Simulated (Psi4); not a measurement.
**CH4AlClO (SMILES C[O][AlH][Cl]) at MP2/cc-pVDZ (Cholesky decomposition, density fitting for correlation, cholesky tolerance 1e-05, sweep point 7)**

What is the vertical ionisation energy of CH4AlClO at MP2/cc-pVDZ (Cholesky decomposition, density fitting for correlation, cholesky tolerance 1e-05, sweep point 7)? 

The results are computed with Psi4 1.11.

14 further runs of the same task are left out: 12 that didn't finish, 2 set aside as unsound or not needed. Runs told in other sessions of the task aren't counted.

## (1) The molecule

The species is CH4AlClO (8 atoms), meant as a singlet with charge 0. SMILES: `C[O][AlH][Cl]`. The coordinates come from a PBE0-D4/def2-TZVP relaxation. This is one conformer, not always the lowest.

Bond lengths: C1–O2 1.400 Å, O2–Al3 1.672 Å, Al3–Cl4 2.097 Å, C1–H5 1.094 Å, C1–H6 1.096 Å, C1–H7 1.094 Å, Al3–H8 1.563 Å. Angles: C1–O2–Al3 136.5°, O2–Al3–Cl4 118.9°, O2–C1–H5 109.9°, O2–C1–H6 112.3°, O2–C1–H7 109.8°, O2–Al3–H8 119.8°, Cl4–Al3–H8 121.3°, H5–C1–H6 108.3°, H5–C1–H7 108.0°, H6–C1–H7 108.3°.

## (2) The energy at MP2/cc-pVDZ (Cholesky decomposition, density fitting for correlation, cholesky tolerance 1e-05, sweep point 7)

File input.in:

```
memory 1600 MB

molecule {
  0 1
  C      0.132200     1.250600     0.263000
  O      0.645300     0.052000    -0.246000
  Al     0.103400    -1.519700    -0.426600
  Cl    -1.829000    -2.007800     0.224400
  H      0.118400     2.012400    -0.522500
  H     -0.886500     1.136200     0.650000
  H      0.770200     1.612600     1.075000
  H      1.038000    -2.593300    -1.072900
  symmetry c1
}

set {
  basis              cc-pVDZ
  reference          rhf
  puream             true
  scf_type           cd
  num_frozen_docc    12
  cholesky_tolerance 1e-05
}

result = energy("mp2")
print_variables()
```

Run with:

```sh
$ psi4 -n 1 input.in input.out
```

input.out (excerpt; [...] marks lines left out):

```text
[...]
  Running in c1 symmetry.
[...]
  Nuclear repulsion =  196.040773346777712
[...]
  Multiplicity = 1
[...]
  Nalpha       = 24
  Nbeta        = 24
[...]
    Number of basis functions: 84
[...]
   @RHF iter   1:  -816.50361132231183   -8.76205e-01   5.18033e-03 ADIIS/DIIS
[...]
   @RHF iter  11:  -816.59544205296777   -2.61480e-12   6.00414e-09 DIIS
[...]
    Orbital Energies [Eh]
    ---------------------
    Doubly Occupied:
       1A   -104.815270     2A    -58.523333     3A    -20.547011
       4A    -11.284425     5A    -10.544075     6A     -8.010909
       7A     -8.008930     8A     -8.008758     9A     -4.936884
      10A     -3.252016    11A     -3.251844    12A     -3.249632
      13A     -1.337480    14A     -1.078613    15A     -0.921967
      16A     -0.662184    17A     -0.622004    18A     -0.617948
      19A     -0.552796    20A     -0.487101    21A     -0.472357
      22A     -0.457269    23A     -0.453417    24A     -0.448448
[...]
  @RHF Final Energy:  -816.59544205296777
   => Energetics <=
    Nuclear Repulsion Energy =            196.0407733467777120
    One-Electron Energy =               -1520.1830912413643091
    Two-Electron Energy =                 507.5468758416187711
    Total Energy =                       -816.5954420529677691
[...]
 Multipole Moments:
 ------------------------------------------------------------------------------------
     Multipole            Electronic (a.u.)      Nuclear  (a.u.)        Total (a.u.)
 ------------------------------------------------------------------------------------
 L = 1.  Multiply by 2.5417464519 to convert [e a0] to [Debye]
 Dipole X            :         -3.3524762            3.5374040            0.1849278
 Dipole Y            :         -6.8141219            7.1758341            0.3617122
 Dipole Z            :         -0.3808315            0.3982387            0.0174073
 Magnitude           :                                                    0.4066166
[...]
```

Run time: 7.8 s. Hardware: 1 thread of Intel Xeon 6975P-C (Granite Rapids), shared host; peak memory 0.34 GiB.

## (3) The doublet cation at the same level

File input.dat:

```
memory 1600 MB

molecule m {
  1 2
  C      0.132200     1.250600     0.263000
  O      0.645300     0.052000    -0.246000
  Al     0.103400    -1.519700    -0.426600
  Cl    -1.829000    -2.007800     0.224400
  H      0.118400     2.012400    -0.522500
  H     -0.886500     1.136200     0.650000
  H      0.770200     1.612600     1.075000
  H      1.038000    -2.593300    -1.072900
  symmetry c1
}

set basis cc-pVDZ
set reference uhf
set puream true
set scf_type cd
set num_frozen_docc 12
set cholesky_tolerance 1e-05
set maxiter 100
set soscf true
set soscf_start_convergence 0.001

E, wfn = energy('mp2', return_wfn=True)
print_variables()
```

Run with:

```sh
$ psi4 input.dat output.dat -n 1
```

output.dat (excerpt; [...] marks lines left out):

```text
[...]
  Running in c1 symmetry.
[...]
  Nuclear repulsion =  196.040773346777712
[...]
  Multiplicity = 2
[...]
  Nalpha       = 24
  Nbeta        = 23
[...]
    Number of basis functions: 84
[...]
   @UHF iter   1:  -816.04600706009694   -4.18600e-01   5.33079e-03 ADIIS/DIIS
[...]
   @UHF iter  37:  -816.19314110460584   -2.50111e-12   9.43747e-09 SOSCF, nmicro=conv
[...]
   @S^2 Observed:                7.583053579E-01
[...]
    Orbital Energies [Eh]
    ---------------------
    Alpha Occupied:
       1A   -105.212611     2A    -58.743788     3A    -20.731778
       4A    -11.433929     5A    -10.940181     6A     -8.425232
       7A     -8.401173     8A     -8.399143     9A     -5.159348
      10A     -3.474684    11A     -3.473142    12A     -3.471078
      13A     -1.516071    14A     -1.480206    15A     -1.078522
      16A     -0.901224    17A     -0.897303    18A     -0.824902
      19A     -0.817718    20A     -0.779177    21A     -0.778708
      22A     -0.681570    23A     -0.630288    24A     -0.614713
    Alpha Virtual:
      25A     -0.118260    26A     -0.097770    27A     -0.033831
[...]
  @UHF Final Energy:  -816.19314110460584
   => Energetics <=
    Nuclear Repulsion Energy =            196.0407733467777120
    One-Electron Energy =               -1507.9053746636266169
    Two-Electron Energy =                 495.6714602122430051
    Total Energy =                       -816.1931411046058429
  UHF NO Occupations:
  HONO-2 :   22  A 1.9991729
  HONO-1 :   23  A 1.9969597
  HONO-0 :   24  A 1.0000000
  LUNO+0 :   25  A 0.0030403
  LUNO+1 :   26  A 0.0008271
[...]
 Multipole Moments:
 ------------------------------------------------------------------------------------
     Multipole            Electronic (a.u.)      Nuclear  (a.u.)        Total (a.u.)
 ------------------------------------------------------------------------------------
 L = 1.  Multiply by 2.5417464519 to convert [e a0] to [Debye]
 Dipole X            :         -4.7451248            3.5374040           -1.2077208
 Dipole Y            :         -8.2234938            7.1758341           -1.0476597
 Dipole Z            :         -0.1794873            0.3982387            0.2187514
 Magnitude           :                                                    1.6137015
[...]
```

It took 17 s on 1 thread of Intel Xeon 6975P-C (Granite Rapids), shared host; peak memory 0.34 GiB.

## (4) Outcome

Level: MP2/cc-pVDZ (Cholesky decomposition, density fitting for correlation, cholesky tolerance 1e-05, sweep point 7), 12 core orbitals frozen.

| quantity | value |
| --- | --- |
| singlet CH4AlClO: total energy | -817.11751 Eh |
| singlet CH4AlClO: HOMO energy (Hartree–Fock orbitals) | -12.20 eV |
| singlet CH4AlClO: LUMO energy (Hartree–Fock orbitals) | 2.02 eV |
| singlet CH4AlClO: HOMO–LUMO gap (Hartree–Fock orbitals) | 14.22 eV |
| singlet CH4AlClO: correlation energy (12 core orbitals frozen) | -522.1 mEh |
| doublet cation: total energy | -816.68838 Eh |
| doublet cation: HOMO energy (Hartree–Fock orbitals) (highest over α and β) | -16.71 eV |
| doublet cation: LUMO energy (Hartree–Fock orbitals) (lowest over α and β) | -9.54 eV |
| doublet cation: correlation energy (12 core orbitals frozen) | -495.2 mEh |
| doublet cation: ⟨S²⟩ of the reference determinant | 0.758 |
| vertical ionisation energy (to the doublet cation) | 11.677 eV |

In words: Removing an electron at fixed nuclei costs 11.68 eV (269 kcal/mol).
